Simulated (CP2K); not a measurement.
# doublet [HfCl4]+, step by step

We compute a single-point energy (doublet [HfCl4]+, RPA@PBE/ccGRB-D), then a single-point energy (singlet HfCl4, RPA@PBE/ccGRB-D), then a single-point energy (doublet [HfCl4]+, RPA@PBE/ccGRB-D), then the energy (singlet HfCl4, RPA@PBE/ccGRB-D), then the energy (doublet [HfCl4]+, RPA@PBE/ccGRB-D) of Cl4Hf. The setting varied is the integral approximation. 

The results are computed with CP2K 2026.2.

2 further runs of the same task are left out: 2 for a known fault of the program.

## 1. The system as given

[HfCl4]+ has 5 atoms, charge +1, and is taken as a doublet. SMILES of the parent species: `[Cl][Hf]([Cl])([Cl])[Cl]`. The shape comes from GFN2-xTB, which is rough for such elements, and wasn't checked as a minimum. That shape belongs to the parent species and isn't relaxed for this state.

Bond lengths: Cl1–Hf2 2.244 Å, Hf2–Cl3 2.243 Å, Hf2–Cl4 2.245 Å, Hf2–Cl5 2.244 Å. Angles: Cl1–Hf2–Cl3 109.9°, Cl1–Hf2–Cl4 108.9°, Cl1–Hf2–Cl5 109.8°, Cl3–Hf2–Cl4 109.6°, Cl3–Hf2–Cl5 109.5°, Cl4–Hf2–Cl5 109.1°.

## 2. The energy at RPA@PBE/ccGRB-D (density fitting, core potential, minimax 1, quadrature points 10) (run 1)

Contents of job.inp:

```
&FORCE_EVAL
  METHOD Quickstep
  &DFT
    BASIS_SET_FILE_NAME BASIS_ccGRB_UZH
    POTENTIAL_FILE_NAME POTENTIAL_UZH
    AUTO_BASIS RI_AUX SMALL
    SORT_BASIS EXP
    CHARGE 1
    MULTIPLICITY 2
    UNRESTRICTED_KOHN_SHAM T
    &QS
      METHOD GPW
      EPS_DEFAULT 1.0E-10
    &END
    &MGRID
      CUTOFF 400
      REL_CUTOFF 50
      NGRIDS 4
    &END
    &POISSON
      PERIODIC NONE
      POISSON_SOLVER MULTIPOLE
    &END
    &SCF
      SCF_GUESS ATOMIC
      EPS_SCF 1.0E-06
      MAX_SCF 80
      ADDED_MOS 10
      &DIAGONALIZATION
        ALGORITHM STANDARD
      &END
      &MIXING
        METHOD BROYDEN_MIXING
        ALPHA 0.3
        NBUFFER 4
      &END
    &END
    &XC
      &XC_FUNCTIONAL PBE
      &END
      # correlation from orbitals
      &WF_CORRELATION
        &RI_RPA
          QUADRATURE_POINTS 10
          MINIMAX_QUADRATURE T
          # exact exchange
          &HF
            FRACTION 1
            &SCREENING
              EPS_SCHWARZ 1.0E-09
            &END
            &MEMORY
              MAX_MEMORY 1750
            &END
          &END
        &END
        MEMORY 1500
        &INTEGRALS
          ERI_METHOD OS
        &END
        &LOW_SCALING
        &END
      &END
    &END
    &PRINT
      &MOMENTS
        PERIODIC F
        REFERENCE COM
        MAX_MOMENT 1
      &END
      &MO ON
        ENERGIES T
        OCCUPATION_NUMBERS T
        NDIGITS 6
        &EACH
          QS_SCF 0
        &END
        ADD_LAST NUMERIC
      &END
      &HIRSHFELD OFF
      &END
    &END
  &END
  # structure
  &SUBSYS
    &CELL
      ABC 10.5 10.6 10.1
      PERIODIC NONE
    &END
    &COORD
      Cl    -0.057170    -0.213390     2.234060
      Hf     0.006030    -0.001590     0.001300
      Cl     1.461700    -1.473280    -0.863660
      Cl    -2.043140    -0.394480    -0.826390
      Cl     0.632590     2.082740    -0.545310
    &END
    &TOPOLOGY
      &CENTER_COORDINATES
      &END
    &END
    &KIND Cl
      BASIS_SET ccGRB-D-q7
      POTENTIAL GTH-PBE-q7
    &END
    &KIND Hf
      BASIS_SET ccGRB-D-q12
      POTENTIAL GTH-PBE-q12
    &END
  &END
&END

&GLOBAL
  PROJECT job
  RUN_TYPE ENERGY
  PRINT_LEVEL MEDIUM
&END
```

Command:

```sh
$ OMP_NUM_THREADS=2 cp2k.psmp job.inp > job.out
```

The log of the run:

```text
CP2K| version string:                                       CP2K version 2026.2
 CP2K| Input file name                                                   job.inp

 GLOBAL| Basis set file name                                     BASIS_ccGRB_UZH
 GLOBAL| Potential file name                                       POTENTIAL_UZH
 GLOBAL| Coordinate file name                                      __STD_INPUT__
 GLOBAL| Method name                                                        CP2K
 GLOBAL| Project name                                                        job
 GLOBAL| Run type                                                         ENERGY
 GLOBAL| FFT library                                                       FFTW3
 GLOBAL| Diagonalization library                                       ScaLAPACK
 GLOBAL| Global print level                                               MEDIUM
 GLOBAL| Total number of message passing processes                             1
 GLOBAL| Number of threads for this process                                    2
 GLOBAL| CPU model name                          AMD EPYC 9R45 96-Core Processor

 CELL| Volume [angstrom^3]:                                          1124.130000
 CELL| Vector a [angstrom]:      10.500     0.000     0.000   |a| =    10.500000
 CELL| Vector b [angstrom]:       0.000    10.600     0.000   |b| =    10.600000
 CELL| Vector c [angstrom]:       0.000     0.000    10.100   |c| =    10.100000
 CELL| Angle (b,c), alpha [degree]:                                    90.000000
 CELL| Angle (a,c), beta  [degree]:                                    90.000000
 CELL| Angle (a,b), gamma [degree]:                                    90.000000
 CELL| Numerically orthorhombic:                                             YES
 CELL| Periodicity                                                          NONE

 GENERATE|  Preliminary Number of Bonds generated:                             0
 GENERATE|  Achieved consistency in connectivity generation.

 PW_GRID| Information for grid number                                          1
 PW_GRID| Cutoff [a.u.]                                                     28.3
 PW_GRID| spherical cutoff:                                                   NO
 PW_GRID|   Bounds   1              0      49                Points:          50
 PW_GRID|   Bounds   2              0      49                Points:          50
 PW_GRID|   Bounds   3              0      49                Points:          50
 PW_GRID| Volume element (a.u.^3)  0.6069E-01     Volume (a.u.^3)      7586.0054
 PW_GRID| Grid span                                                    HALFSPACE

 DFT| Spin unrestricted (spin-polarized) Kohn-Sham calculation               UKS
 DFT| Multiplicity                                                             2
 DFT| Number of spin states                                                    2
 DFT| Charge                                                                   1
 DFT| Self-interaction correction (SIC)                                       NO
 DFT| Cutoffs: density                                              1.000000E-10
 DFT|          gradient                                             1.000000E-10
 DFT|          tau                                                  1.000000E-10
 DFT|          cutoff_smoothing_range                               0.000000E+00
 DFT| XC density smoothing                                                  NONE
 DFT| XC derivatives                                                          PW

 FUNCTIONAL| PBE:

 QS| Method:                                                                 GPW
 QS| Density plane wave grid type                        NON-SPHERICAL FULLSPACE
 QS| Number of grid levels:                                                    4
 QS| Density cutoff [a.u.]:                                                200.0
 QS| Multi grid cutoff [a.u.]: 1) grid level                               200.0
 QS|                           2) grid level                                66.7
 QS|                           3) grid level                                22.2
 QS|                           4) grid level                                 7.4
 QS| Grid level progression factor:                                          3.0
 QS| Relative density cutoff [a.u.]:                                        25.0
 QS| Interaction thresholds: eps_pgf_orb:                                1.0E-05
 QS|                         eps_filter_matrix:                          0.0E+00
 QS|                         eps_core_charge:                            1.0E-12
 QS|                         eps_rho_gspace:                             1.0E-10
 QS|                         eps_rho_rspace:                             1.0E-10
 QS|                         eps_gvg_rspace:                             1.0E-05
 QS|                         eps_ppl:                                    1.0E-02
 QS|                         eps_ppnl:                                   1.0E-07

 ATOMIC KIND INFORMATION

  1. Atomic kind: Cl                                    Number of atoms:       4

     Orbital Basis Set                                                ccGRB-D-q7

       Number of orbital shell sets:                                           2
       Number of orbital shells:                                               5
       Number of primitive Cartesian functions:                                5
[... 155 lines left out ...]
  Step     Update method      Time    Convergence         Total energy    Change
[... 3 lines left out ...]
  Decoupling Energy:                                               0.1012367437
[... 3 lines left out ...]
  Decoupling Energy:                                               0.0997030500
[... 3 lines left out ...]
  Decoupling Energy:                                               0.0994996987
[... 3 lines left out ...]
  Decoupling Energy:                                               0.0994809976
[... 3 lines left out ...]
  Decoupling Energy:                                               0.0995060799
[... 3 lines left out ...]
  Decoupling Energy:                                               0.0994859914
[... 3 lines left out ...]
  Decoupling Energy:                                               0.0994735676
[... 3 lines left out ...]
  Decoupling Energy:                                               0.0994726747
[... 3 lines left out ...]
  Decoupling Energy:                                               0.0994585816
[... 3 lines left out ...]
  Decoupling Energy:                                               0.0994528237
[... 3 lines left out ...]
  Decoupling Energy:                                               0.0994427128
[... 3 lines left out ...]
  Decoupling Energy:                                               0.0994407161
[... 3 lines left out ...]
  Decoupling Energy:                                               0.0994293205
[... 3 lines left out ...]
  Decoupling Energy:                                               0.0994290282
[... 3 lines left out ...]
  Decoupling Energy:                                               0.0994273003
[... 3 lines left out ...]
  Decoupling Energy:                                               0.0994239608
[... 3 lines left out ...]
  Decoupling Energy:                                               0.0994178934
[... 3 lines left out ...]
  Decoupling Energy:                                               0.0994190881
[... 3 lines left out ...]
  Decoupling Energy:                                               0.0994143806
[... 3 lines left out ...]
  Decoupling Energy:                                               0.0994154561
[... 3 lines left out ...]
  Decoupling Energy:                                               0.0994124108
[... 3 lines left out ...]
  Decoupling Energy:                                               0.0994120696
[... 3 lines left out ...]
  Decoupling Energy:                                               0.0994109514
[... 3 lines left out ...]
  Decoupling Energy:                                               0.0994075354
[... 3 lines left out ...]
  Decoupling Energy:                                               0.0994106784
[... 3 lines left out ...]
  Decoupling Energy:                                               0.0994090601
[... 3 lines left out ...]
  Decoupling Energy:                                               0.0994059551
[... 3 lines left out ...]
  Decoupling Energy:                                               0.0994078831
[... 1 line left out ...]
  Decoupling Energy:                                               0.0994039596
    57 Broy./Diag. 0.30E+00    1.5     0.35702304      -109.1014105667 -9.16E-04
  Decoupling Energy:                                               0.0994070002
    58 Broy./Diag. 0.30E+00    1.5     0.26153475      -109.1010086395  4.02E-04
  Decoupling Energy:                                               0.0994037632
    59 Broy./Diag. 0.30E+00    1.5     0.32923013      -109.1014136979 -4.05E-04
  Decoupling Energy:                                               0.0994043189
    60 Broy./Diag. 0.30E+00    1.5     0.33370629      -109.1013673509  4.63E-05
  Decoupling Energy:                                               0.0994066051
    61 Broy./Diag. 0.30E+00    1.5     0.29971714      -109.1021257028 -7.58E-04
  Decoupling Energy:                                               0.0994064103
    62 Broy./Diag. 0.30E+00    1.5     0.29096967      -109.1011309853  9.95E-04
  Decoupling Energy:                                               0.0994027537
    63 Broy./Diag. 0.30E+00    1.5     0.36374031      -109.1020099873 -8.79E-04
  Decoupling Energy:                                               0.0994061735
    64 Broy./Diag. 0.30E+00    1.5     0.25423943      -109.1016174431  3.93E-04
  Decoupling Energy:                                               0.0994022947
    65 Broy./Diag. 0.30E+00    1.5     0.32422146      -109.1019605027 -3.43E-04
  Decoupling Energy:                                               0.0994030882
    66 Broy./Diag. 0.30E+00    1.5     0.32853132      -109.1019622003 -1.70E-06
  Decoupling Energy:                                               0.0994052613
    67 Broy./Diag. 0.30E+00    1.5     0.30195325      -109.1026282454 -6.66E-04
  Decoupling Energy:                                               0.0994052768
    68 Broy./Diag. 0.30E+00    1.5     0.28905760      -109.1017072410  9.21E-04
  Decoupling Energy:                                               0.0994017790
    69 Broy./Diag. 0.30E+00    1.5     0.36235120      -109.1025044031 -7.97E-04
  Decoupling Energy:                                               0.0994050147
    70 Broy./Diag. 0.30E+00    1.5     0.25520558      -109.1021339608  3.70E-04
  Decoupling Energy:                                               0.0994011808
    71 Broy./Diag. 0.30E+00    1.5     0.32082793      -109.1024557278 -3.22E-04
  Decoupling Energy:                                               0.0994022507
    72 Broy./Diag. 0.30E+00    1.5     0.32740789      -109.1023974273  5.83E-05
  Decoupling Energy:                                               0.0994044272
    73 Broy./Diag. 0.30E+00    1.5     0.30451100      -109.1030371489 -6.40E-04
  Decoupling Energy:                                               0.0994042379
    74 Broy./Diag. 0.30E+00    1.5     0.28175347      -109.1020983230  9.39E-04
  Decoupling Energy:                                               0.0994009990
    75 Broy./Diag. 0.30E+00    1.5     0.36232662      -109.1028888742 -7.91E-04
  Decoupling Energy:                                               0.0994043620
    76 Broy./Diag. 0.30E+00    1.5     0.25447200      -109.1025031162  3.86E-04
  Decoupling Energy:                                               0.0994003568
    77 Broy./Diag. 0.30E+00    1.5     0.32041785      -109.1028131509 -3.10E-04
  Decoupling Energy:                                               0.0994016207
    78 Broy./Diag. 0.30E+00    1.5     0.31940402      -109.1027687289  4.44E-05
  Decoupling Energy:                                               0.0994036054
    79 Broy./Diag. 0.30E+00    1.5     0.30421888      -109.1033524251 -5.84E-04
  Decoupling Energy:                                               0.0994036250
    80 Broy./Diag. 0.30E+00    1.5     0.27581441      -109.1024284809  9.24E-04

  Leaving inner SCF loop after reaching    80 steps.

  Electronic density on regular grids:        -38.9999999999        0.0000000001
  Core density on regular grids:               39.9999999961       -0.0000000039
  Total charge density on r-space grids:        0.9999999962
  Total charge density g-space grids:           0.9999999962

  Overlap energy of the core charge distribution:               0.00000008321452
  Self energy of the core charge distribution:               -207.21014653804198
  Core Hamiltonian energy:                                     46.25197663288529
  Hartree energy:                                              69.30101647243367
  Exchange-correlation energy:                                -17.44527513140667

  Total energy:                                              -109.10242848091517

 *******************************************************************************
 *   ___                                                                       *
 *  /   \                                                                      *
 * [ABORT]                                                                     *
 *  \___/     SCF run NOT converged. To continue the calculation regardless,   *
 *    |             please set the keyword IGNORE_CONVERGENCE_FAILURE.         *
 *  O/|                                                                        *
 * /| |                                                                        *
 * / \                                                            qs_scf.F:702 *
 *******************************************************************************

 ===== Routine Calling Stack =====

            3 scf_env_do_scf
            2 qs_energies
            1 CP2K
```

It took 2 min on 2 threads of AMD EPYC 9R45 (Zen 5), shared host; peak memory 1.9 GiB.

The iterations ended before the threshold was met.

## 3. Singlet neutral HfCl4: a single-point energy at RPA@PBE/ccGRB-D (density fitting, core potential, minimax 1, quadrature points 10) (run 2)

Contents of job.inp:

```
&GLOBAL
   PROJECT job
   RUN_TYPE ENERGY
   PRINT_LEVEL MEDIUM
&END GLOBAL
&FORCE_EVAL
   METHOD QS
   &DFT
      BASIS_SET_FILE_NAME BASIS_ccGRB_UZH
      POTENTIAL_FILE_NAME POTENTIAL_UZH
      AUTO_BASIS RI_AUX MEDIUM
      SORT_BASIS EXP
      &QS
         METHOD GPW
         EPS_DEFAULT 1.0E-10
      &END QS
      &MGRID
         CUTOFF 400
         REL_CUTOFF 50
         NGRIDS 4
      &END MGRID
      &POISSON
         PERIODIC NONE
         POISSON_SOLVER MULTIPOLE
      &END POISSON
      &SCF
         SCF_GUESS ATOMIC
         EPS_SCF 1.0E-06
         MAX_SCF 30
         &OT
            MINIMIZER DIIS
            PRECONDITIONER FULL_SINGLE_INVERSE
         &END OT
         &OUTER_SCF
            EPS_SCF 1.0E-06
            MAX_SCF 5
         &END OUTER_SCF
      &END SCF
      &XC
         &XC_FUNCTIONAL PBE
         &END XC_FUNCTIONAL
         &WF_CORRELATION
            &RI_RPA
               QUADRATURE_POINTS 10
               MINIMAX_QUADRATURE T
               &HF
                  FRACTION 1
                  &SCREENING
                     EPS_SCHWARZ 1.0E-09
                  &END SCREENING
                  &MEMORY
                     MAX_MEMORY 1750
                  &END MEMORY
               &END HF
            &END RI_RPA
            MEMORY 1500
            &INTEGRALS
               ERI_METHOD OS
            &END INTEGRALS
            &LOW_SCALING
            &END LOW_SCALING
         &END WF_CORRELATION
      &END XC
      &PRINT
         &MOMENTS
            PERIODIC F
            REFERENCE COM
            MAX_MOMENT 1
         &END MOMENTS
         &MO_CUBES
            NLUMO 3
            NHOMO -1
            WRITE_CUBE F
         &END MO_CUBES
         &HIRSHFELD OFF
         &END HIRSHFELD
      &END PRINT
   &END DFT
   &SUBSYS
      &CELL
         ABC 10.5 10.6 10.1
         PERIODIC NONE
      &END CELL
      &COORD
         Cl    -0.057170    -0.213390     2.234060
         Hf     0.006030    -0.001590     0.001300
         Cl     1.461700    -1.473280    -0.863660
         Cl    -2.043140    -0.394480    -0.826390
         Cl     0.632590     2.082740    -0.545310
      &END COORD
      &TOPOLOGY
         &CENTER_COORDINATES
         &END CENTER_COORDINATES
      &END TOPOLOGY
      &KIND Cl
         BASIS_SET ccGRB-D-q7
         POTENTIAL GTH-PBE-q7
      &END KIND
      &KIND Hf
         BASIS_SET ccGRB-D-q12
         POTENTIAL GTH-PBE-q12
      &END KIND
   &END SUBSYS
&END FORCE_EVAL
```

Command:

```sh
$ OMP_NUM_THREADS=2 cp2k.psmp -i job.inp -o job.out
```

The log of the run, cut to the lines that bear on the results:

```text
CP2K| version string:                                       CP2K version 2026.2
[...]
 GLOBAL| Method name                                                        CP2K
[...]
 GLOBAL| Run type                                                         ENERGY
[...]
 DFT| Spin restricted Kohn-Sham (RKS) calculation                            RKS
 DFT| Multiplicity                                                             1
[...]
 DFT| Charge                                                                   0
[...]
 FUNCTIONAL| PBE:
 QS| Method:                                                                 GPW
[...]
 QS| Density cutoff [a.u.]:                                                200.0
[...]
 QS| Relative density cutoff [a.u.]:                                        25.0
[...]
                             - Atoms:                                          5
[...]
                             - Spherical basis functions:                     78
[...]
 Number of electrons:                                                         40
[...]
     1 OT DIIS     0.80E-01    0.7     0.14685205      -107.7333215293 -1.08E+02
[...]
     5 OT DIIS     0.80E-01    0.7     0.00000056      -109.5033805060 -3.28E-10
  *** SCF run converged in     5 steps ***
[...]
  Overlap energy of the core charge distribution:               0.00000008321452
  Self energy of the core charge distribution:               -207.21014653804198
  Core Hamiltonian energy:                                     46.52080580314630
  Hartree energy:                                              68.96940639567305
  Exchange-correlation energy:                                -17.78344624999788
  Total energy:                                              -109.50338050600600
[...]
  Dipole moment [Debye]
    X=  0.2102751E-01 Y=  0.3069552E-02 Z=  0.2702587E-01  Total=      0.0343799
[...]
 HOMO - LUMO gap [eV] :    5.800797
[...]
 ENERGY| Total FORCE_EVAL ( QS ) energy [hartree]           -109.169371071552362
[...]
```

Wall time 32 s (2 threads of AMD EPYC 9R45 (Zen 5), shared host); peak memory 1.2 GiB.

Runs 3 to 4 aren't shown in full; the table further down has their settings and results.

(Part 1 of 2 ends here.)
